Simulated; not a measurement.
**BBrF₂H₂S: a reaction over two bond lengths**

How does the energy of the system BF₂HS + BrH change over two coordinates at once? A grid of runs gives the map.

The runs use an electronic-structure code; RKS B3LYP-D4/def2-SVP.

### Step 1. Reference run: BBrF2H2S, relaxed

input.yaml reads:

```yaml
crystal:
  periodic: [false, false, false]
  atoms:
    - { symbol: B, position_ang: [-0.738831, -0.250913, -0.390277] }
    - { symbol: S, position_ang: [1.356116, 0.363925, -0.70679] }
    - { symbol: F, position_ang: [-0.992653, -1.346411, -1.093582] }
    - { symbol: F, position_ang: [-1.540491, 0.808892, -0.409037] }
    - { symbol: H, position_ang: [1.222289, -0.292501, 0.951158] }
    - { symbol: Br, position_ang: [-0.430139, -0.904784, 1.879846] }
    - { symbol: H, position_ang: [1.123711, 1.621691, -0.231219] }
basis:
  gaussian: { orbitals: def2-SVP }
hamiltonian:
  xc: { name: B3LYP }
  dispersion: d4
output:
  forces: true
relax:
  f_tol: 0.02
  max_steps: 120
  constraints:
    - { distance: [0, 5] }
    - { distance: [1, 4] }
    - { distance: [0, 1] }
    - { distance: [4, 5] }
  escape_saddle: false
```

Started as:

```sh
$ dft run input.yaml --threads 1 --pin off --max-ram 2560MiB --backend cpu --events-out ev --progress --plain --runs-dir out
```

Standard output:

```text
Warning: RAYON_NUM_THREADS=1 ignored (pool sized by the plan → 1); use --threads N
The last accepted step is kept in <dir> (removed where the run ends without a failure and the disk answers)
Engine: dft, x86_64-unknown-linux-gnu
Functional definition: B3LYP
  parameter a0 = 0.2
  parameter ax = 0.72
  parameter ac = 0.81
  exchange = (1 - a0 - ax)*slater_x + ax*b88_x + a0*exact_x
  correlation = (1 - ac)*vwn_rpa_c + ac*lyp_c
1065 factors; integrals over basis functions are off by at most 3.1e-4 eV
mean field evaluation 1: about -87009.8002 eV, gradient 3.7e1 eV
mean field evaluation 2: about -87006.9649 eV, gradient 5.8e1 eV
mean field evaluation 4: about -87011.8845 eV, gradient 8.5e-1 eV
mean field evaluation 8: about -87011.9249 eV, gradient 5.7e-2 eV
mean field evaluation 16: about -87011.9249 eV, gradient 5.6e-5 eV
mean field -87011.92489653 eV, -3197.6292611466 hartree, gradient 5.6e-5 eV, S^2 0.000000; 0 other end points of the search recorded, 0 dependent functions left out
the calculation of the forces begins
reference -87011.92511665 eV, -3197.6292692357 hartree; 38, 38 occupied and 64, 64 virtual orbitals, 1065 factors
relax step   1: F+E_penalty+E_count = -87012.21566532 eV  Δ(F+E_penalty+E_count) = +0.000e0 eV  max|allowed force component| = 4.004e-1 eV/Å  Δτ_max = 0.0000 Å  (26 SCF iters, accepted)
  distance B 0 - Br 5 held at 2.382498 Å   reaction = +6.5924e-1 eV/Å
  distance S 1 - H 4 held at 1.788182 Å   reaction = +2.0065e0 eV/Å
  distance B 0 - S 1 held at 2.206130 Å   reaction = +8.5075e-1 eV/Å
  distance H 4 - Br 5 held at 1.991951 Å   reaction = +1.0148e0 eV/Å
these checks for a lower state are left out or cut short: starts, cluster_reference, orbital_swaps, neighbouring_geometries, increment
1065 factors; integrals over basis functions are off by at most 3.1e-4 eV
mean field -87011.92815229 eV, -3197.6293807934 hartree, gradient 2.5e-5 eV, S^2 0.000000; 0 other end points of the search recorded, 0 dependent functions left out
the calculation of the forces begins
reference -87011.92837279 eV, -3197.6293888966 hartree; 38, 38 occupied and 64, 64 virtual orbitals, 1065 factors
relax step   2: F+E_penalty+E_count = -87012.21947117 eV  Δ(F+E_penalty+E_count) = -3.806e-3 eV  max|allowed force component| = 1.841e-1 eV/Å  Δτ_max = 0.0419 Å  (29 SCF iters, accepted)
  distance B 0 - Br 5 held at 2.382498 Å   reaction = +7.4703e-1 eV/Å
  distance S 1 - H 4 held at 1.788182 Å   reaction = +1.9121e0 eV/Å
  distance B 0 - S 1 held at 2.206130 Å   reaction = +9.1462e-1 eV/Å
  distance H 4 - Br 5 held at 1.991951 Å   reaction = +9.2190e-1 eV/Å
these checks for a lower state are left out or cut short: starts, cluster_reference, orbital_swaps, neighbouring_geometries, increment
1065 factors; integrals over basis functions are off by at most 3.1e-4 eV
mean field -87011.93211245 eV, -3197.6295263265 hartree, gradient 2.5e-5 eV, S^2 0.000000; 0 other end points of the search recorded, 0 dependent functions left out
the calculation of the forces begins
reference -87011.93233273 eV, -3197.6295344216 hartree; 38, 38 occupied and 64, 64 virtual orbitals, 1065 factors
relax step   3: F+E_penalty+E_count = -87012.22323354 eV  Δ(F+E_penalty+E_count) = -3.762e-3 eV  max|allowed force component| = 4.553e-2 eV/Å  Δτ_max = 0.0268 Å  (30 SCF iters, accepted)
  distance B 0 - Br 5 held at 2.382498 Å   reaction = +7.6553e-1 eV/Å
  distance S 1 - H 4 held at 1.788182 Å   reaction = +1.9445e0 eV/Å
  distance B 0 - S 1 held at 2.206130 Å   reaction = +9.5916e-1 eV/Å
  distance H 4 - Br 5 held at 1.991951 Å   reaction = +9.4976e-1 eV/Å
these checks for a lower state are left out or cut short: starts, cluster_reference, orbital_swaps, neighbouring_geometries, increment
1065 factors; integrals over basis functions are off by at most 3.1e-4 eV
mean field evaluation 32: about -87011.9315 eV, gradient 4.7e-1 eV
mean field -87011.93213641 eV, -3197.6295272070 hartree, gradient 2.3e-5 eV, S^2 0.000000; 0 other end points of the search recorded, 0 dependent functions left out
the calculation of the forces begins
reference -87011.93235659 eV, -3197.6295352986 hartree; 38, 38 occupied and 64, 64 virtual orbitals, 1065 factors
relax step   4: F+E_penalty+E_count = -87012.22332556 eV  Δ(F+E_penalty+E_count) = -9.202e-5 eV  max|allowed force component| = 2.177e-2 eV/Å  Δτ_max = 0.0050 Å  (24 SCF iters, accepted)
  distance B 0 - Br 5 held at 2.382498 Å   reaction = +7.8165e-1 eV/Å
  distance S 1 - H 4 held at 1.788182 Å   reaction = +1.9382e0 eV/Å
  distance B 0 - S 1 held at 2.206130 Å   reaction = +9.7005e-1 eV/Å
  distance H 4 - Br 5 held at 1.991951 Å   reaction = +9.5581e-1 eV/Å
these checks for a lower state are left out or cut short: starts, cluster_reference, orbital_swaps, neighbouring_geometries, increment
1065 factors; integrals over basis functions are off by at most 3.1e-4 eV
mean field -87011.93213895 eV, -3197.6295273005 hartree, gradient 2.0e-5 eV, S^2 0.000000; 0 other end points of the search recorded, 0 dependent functions left out
the calculation of the forces begins
reference -87011.93235912 eV, -3197.6295353915 hartree; 38, 38 occupied and 64, 64 virtual orbitals, 1065 factors
relax step   5: F+E_penalty+E_count = -87012.22338666 eV  Δ(F+E_penalty+E_count) = -6.110e-5 eV  max|allowed force component| = 1.071e-2 eV/Å  Δτ_max = 0.0052 Å  (23 SCF iters, accepted)
  distance B 0 - Br 5 held at 2.382498 Å   reaction = +7.8528e-1 eV/Å
  distance S 1 - H 4 held at 1.788182 Å   reaction = +1.9379e0 eV/Å
  distance B 0 - S 1 held at 2.206130 Å   reaction = +9.8032e-1 eV/Å
  distance H 4 - Br 5 held at 1.991951 Å   reaction = +9.5068e-1 eV/Å
1065 factors; integrals over basis functions are off by at most 3.1e-4 eV
mean field -87011.93213895 eV, -3197.6295273005 hartree, gradient 2.0e-5 eV, S^2 0.000000; 1 other end points of the search recorded, 0 dependent functions left out
the calculation of the forces begins
reference -87011.93235912 eV, -3197.6295353915 hartree; 38, 38 occupied and 64, 64 virtual orbitals, 1065 factors
Total energy: -87012.22360683 eV, -3197.6402385475 hartree
Atom 0 at    -0.747369    -0.249568    -0.394354 Å, force     1.031800     0.048591     0.620372 eV/Å
Atom 1 at     1.349669     0.365110    -0.697032 Å, force    -1.070756    -0.976325     1.934573 eV/Å
Atom 2 at    -0.992529    -1.337245    -1.092518 Å, force     0.002673    -0.005024    -0.008699 eV/Å
Atom 3 at    -1.546805     0.798004    -0.408499 Å, force     0.004642     0.009200    -0.005383 eV/Å
Atom 4 at     1.231377    -0.293203     0.961350 Å, force    -0.666564     0.419823    -1.362698 eV/Å
Atom 5 at    -0.429694    -0.906925     1.873522 Å, force     0.691368     0.507589    -1.174890 eV/Å
Atom 6 at     1.135352     1.623727    -0.242371 Å, force     0.006837    -0.003854    -0.003276 eV/Å
Dipole moment:     0.392721     0.343903    -0.124404 e Å
```

Run time: 22 s. Hardware: 1 thread of Intel Xeon Platinum 8488C (Sapphire Rapids), shared host; peak memory 0.26 GiB.

Along the way:

```
step  energy from step 1 (eV)  largest force component (eV/Å)
   1                   0.0000                          0.4004
   2                  -0.0038                          0.1841
   3                  -0.0076                          0.0455
   4                  -0.0077                          0.0218
   5                  -0.0077                          0.0107
```

Close pairs (by a distance rule), those that changed most:

```
 bond  before (Å)  after (Å)  change (Å)
B1–F4       1.329      1.318      -0.011
B1–F3       1.326      1.316      -0.011
S2–H7       1.365      1.355      -0.009
```

### Step 2. Setting up the map

- distance S2–H5 (bond that forms): 8 values from 1.224 to 2.724 Å
- distance B1–S2 (bond that breaks): 8 values from 1.701 to 2.901 Å

Relaxed at each point: all other coordinates. Energies count from a guessed transition structure relaxed with its forming and breaking bonds held. Points are written as (first, second).

Below, 3 of the grid's runs; all are launched alike.

### Step 3. The run at (1.744 Å, 2.901 Å)

input.yaml reads:

```yaml
crystal:
  periodic: [false, false, false]
  atoms:
    - { symbol: B, position_ang: [-1.190497, -0.457106, -0.181502] }
    - { symbol: S, position_ang: [1.411799, 0.730782, -0.663975] }
    - { symbol: F, position_ang: [-0.834995, -1.49943, -0.909639] }
    - { symbol: F, position_ang: [-1.730968, 0.60162, -0.758921] }
    - { symbol: H, position_ang: [2.203577, -0.414359, 0.386394] }
    - { symbol: Br, position_ang: [-1.080044, -0.546246, 1.757426] }
    - { symbol: H, position_ang: [1.221129, 1.584638, 0.370314] }
basis:
  gaussian: { orbitals: def2-SVP }
hamiltonian:
  xc: { name: B3LYP }
  dispersion: d4
output:
  forces: true
relax:
  f_tol: 0.02
  max_steps: 50
  escape_saddle: false
  constraints: [{ distance: [1, 4] }, { distance: [0, 1] }]
scf:
  lower_state_search: "off"
```

Started as:

```sh
$ dft run input.yaml --threads 1 --pin off --max-ram 2560MiB --backend cpu --events-out ev --progress --plain --runs-dir out
```

Standard output:

```text
Warning: RAYON_NUM_THREADS=1 ignored (pool sized by the plan → 1); use --threads N
[... 8 set-up lines as earlier in the session ...]
these checks for a lower state are left out or cut short: stability, starts, cluster_reference, orbital_swaps, neighbouring_geometries, increment
1056 factors; integrals over basis functions are off by at most 4.0e-4 eV
mean field evaluation 1: about -87010.0517 eV, gradient 3.7e1 eV
mean field evaluation 2: about -87007.4794 eV, gradient 5.6e1 eV
mean field evaluation 4: about -87012.1312 eV, gradient 9.8e-1 eV
mean field evaluation 8: about -87012.1741 eV, gradient 3.9e-2 eV
mean field evaluation 16: about -87012.1741 eV, gradient 4.3e-6 eV
mean field -87012.17411226 eV, -3197.6384196555 hartree, gradient 4.3e-6 eV, S^2 0.000000; 0 other end points of the search recorded, 0 dependent functions left out
the calculation of the forces begins
reference -87012.17433918 eV, -3197.6384279947 hartree; 38, 38 occupied and 64, 64 virtual orbitals, 1056 factors
relax step   1: F+E_penalty+E_count = -87012.45618534 eV  Δ(F+E_penalty+E_count) = +0.000e0 eV  max|allowed force component| = 3.347e-1 eV/Å  Δτ_max = 0.0000 Å  (14 SCF iters, accepted)
  distance S 1 - H 4 held at 1.744000 Å   reaction = +3.9376e0 eV/Å
  distance B 0 - S 1 held at 2.901000 Å   reaction = +1.4958e-1 eV/Å
these checks for a lower state are left out or cut short: stability, starts, cluster_reference, orbital_swaps, neighbouring_geometries, increment
1056 factors; integrals over basis functions are off by at most 4.3e-4 eV
mean field -87011.84242594 eV, -3197.6262304083 hartree, gradient 2.1e-6 eV, S^2 0.000000; 0 other end points of the search recorded, 0 dependent functions left out
the calculation of the forces begins
reference -87011.84265415 eV, -3197.6262387946 hartree; 38, 38 occupied and 64, 64 virtual orbitals, 1056 factors
relax step   2: F+E_penalty+E_count = -87012.11338180 eV  Δ(F+E_penalty+E_count) = +3.428e-1 eV  max|allowed force component| = 1.631e0 eV/Å  Δτ_max = 0.1973 Å  (24 SCF iters, rejected (line search))
  distance S 1 - H 4 held at 1.744000 Å   reaction = +3.9274e0 eV/Å
  distance B 0 - S 1 held at 2.901000 Å   reaction = -1.1014e0 eV/Å
these checks for a lower state are left out or cut short: stability, starts, cluster_reference, orbital_swaps, neighbouring_geometries, increment
1056 factors; integrals over basis functions are off by at most 4.0e-4 eV
mean field evaluation 32: about -87012.1519 eV, gradient 2.1e-6 eV
mean field -87012.15193857 eV, -3197.6376047877 hartree, gradient 2.1e-6 eV, S^2 0.000000; 0 other end points of the search recorded, 0 dependent functions left out
the calculation of the forces begins
reference -87012.15216471 eV, -3197.6376130981 hartree; 38, 38 occupied and 64, 64 virtual orbitals, 1056 factors
relax step   3: F+E_penalty+E_count = -87012.42918741 eV  Δ(F+E_penalty+E_count) = +2.700e-2 eV  max|allowed force component| = 5.927e-1 eV/Å  Δτ_max = 0.0962 Å  (19 SCF iters, rejected (line search))
  distance S 1 - H 4 held at 1.744000 Å   reaction = +3.9247e0 eV/Å
  distance B 0 - S 1 held at 2.901000 Å   reaction = -3.6078e-1 eV/Å
these checks for a lower state are left out or cut short: stability, starts, cluster_reference, orbital_swaps, neighbouring_geometries, increment
1056 factors; integrals over basis functions are off by at most 3.8e-4 eV
mean field -87012.19656035 eV, -3197.6392446077 hartree, gradient 2.7e-6 eV, S^2 0.000000; 0 other end points of the search recorded, 0 dependent functions left out
the calculation of the forces begins
reference -87012.19678731 eV, -3197.6392529483 hartree; 38, 38 occupied and 64, 64 virtual orbitals, 1056 factors
relax step   4: F+E_penalty+E_count = -87012.47621986 eV  Δ(F+E_penalty+E_count) = -2.003e-2 eV  max|allowed force component| = 1.598e-1 eV/Å  Δτ_max = 0.0481 Å  (19 SCF iters, accepted)
  distance S 1 - H 4 held at 1.744000 Å   reaction = +3.9486e0 eV/Å
  distance B 0 - S 1 held at 2.901000 Å   reaction = -7.4240e-2 eV/Å
these checks for a lower state are left out or cut short: stability, starts, cluster_reference, orbital_swaps, neighbouring_geometries, increment
1056 factors; integrals over basis functions are off by at most 3.8e-4 eV
mean field -87012.19777067 eV, -3197.6392890861 hartree, gradient 1.7e-6 eV, S^2 0.000000; 0 other end points of the search recorded, 0 dependent functions left out
the calculation of the forces begins
reference -87012.19799826 eV, -3197.6392974499 hartree; 38, 38 occupied and 64, 64 virtual orbitals, 1056 factors
relax step   5: F+E_penalty+E_count = -87012.47727468 eV  Δ(F+E_penalty+E_count) = -1.055e-3 eV  max|allowed force component| = 2.959e-2 eV/Å  Δτ_max = 0.0144 Å  (20 SCF iters, accepted)
  distance S 1 - H 4 held at 1.744000 Å   reaction = +3.9305e0 eV/Å
  distance B 0 - S 1 held at 2.901000 Å   reaction = -4.8645e-2 eV/Å
these checks for a lower state are left out or cut short: stability, starts, cluster_reference, orbital_swaps, neighbouring_geometries, increment
1056 factors; integrals over basis functions are off by at most 3.8e-4 eV
mean field -87012.19825907 eV, -3197.6393070344 hartree, gradient 2.2e-6 eV, S^2 0.000000; 0 other end points of the search recorded, 0 dependent functions left out
the calculation of the forces begins
reference -87012.19848679 eV, -3197.6393154030 hartree; 38, 38 occupied and 64, 64 virtual orbitals, 1056 factors
relax step   6: F+E_penalty+E_count = -87012.47747317 eV  Δ(F+E_penalty+E_count) = -1.985e-4 eV  max|allowed force component| = 1.862e-2 eV/Å  Δτ_max = 0.0105 Å  (14 SCF iters, accepted)
  distance S 1 - H 4 held at 1.744000 Å   reaction = +3.9351e0 eV/Å
  distance B 0 - S 1 held at 2.901000 Å   reaction = -5.1170e-2 eV/Å
Total energy: -87012.47770089 eV, -3197.6495763321 hartree
Atom 0 at    -1.179347    -0.452704    -0.186607 Å, force    -0.046562    -0.020940     0.004021 eV/Å
Atom 1 at     1.423068     0.740063    -0.656233 Å, force     1.862368    -2.537257     2.365770 eV/Å
Atom 2 at    -0.873281    -1.511662    -0.905245 Å, force     0.000906     0.000340    -0.000191 eV/Å
Atom 3 at    -1.773998     0.573889    -0.757761 Å, force    -0.001428    -0.000457     0.001413 eV/Å
Atom 4 at     2.229679    -0.400542     0.387766 Å, force    -1.818136     2.576068    -2.355544 eV/Å
Atom 5 at    -1.108769    -0.557449     1.742758 Å, force    -0.001613     0.000866     0.002911 eV/Å
Atom 6 at     1.282649     1.608303     0.375419 Å, force     0.004466    -0.018621    -0.018380 eV/Å
Dipole moment:     0.324534     0.127322     0.177756 e Å
Checks for a lower state left out: stability, starts, cluster_reference, orbital_swaps, neighbouring_geometries, increment
```

Run time: 17 s. Hardware: 1 thread of Intel Xeon Platinum 8488C (Sapphire Rapids), shared host; peak memory 0.23 GiB.

Relaxation path: (the energy doesn't fall at every step)

```
step  energy from step 1 (eV)  largest force component (eV/Å)
   1                   0.0000                          0.3347
   2                   0.3428                          1.6314
   3                   0.0270                          0.5927
   4                  -0.0200                          0.1598
   5                  -0.0211                          0.0296
   6                  -0.0213                          0.0186
```

Distances of close pairs at the start and the end, largest changes first:

```
  bond  before (Å)  after (Å)  change (Å)
B1–Br6       1.944      1.933      -0.011
 B1–F4       1.322      1.317      -0.005
 B1–F3       1.320      1.316      -0.004
 S2–H7       1.355      1.356      +0.001
```

That is −0.25 eV from the zero.

(Continued in part 2 of 2.)
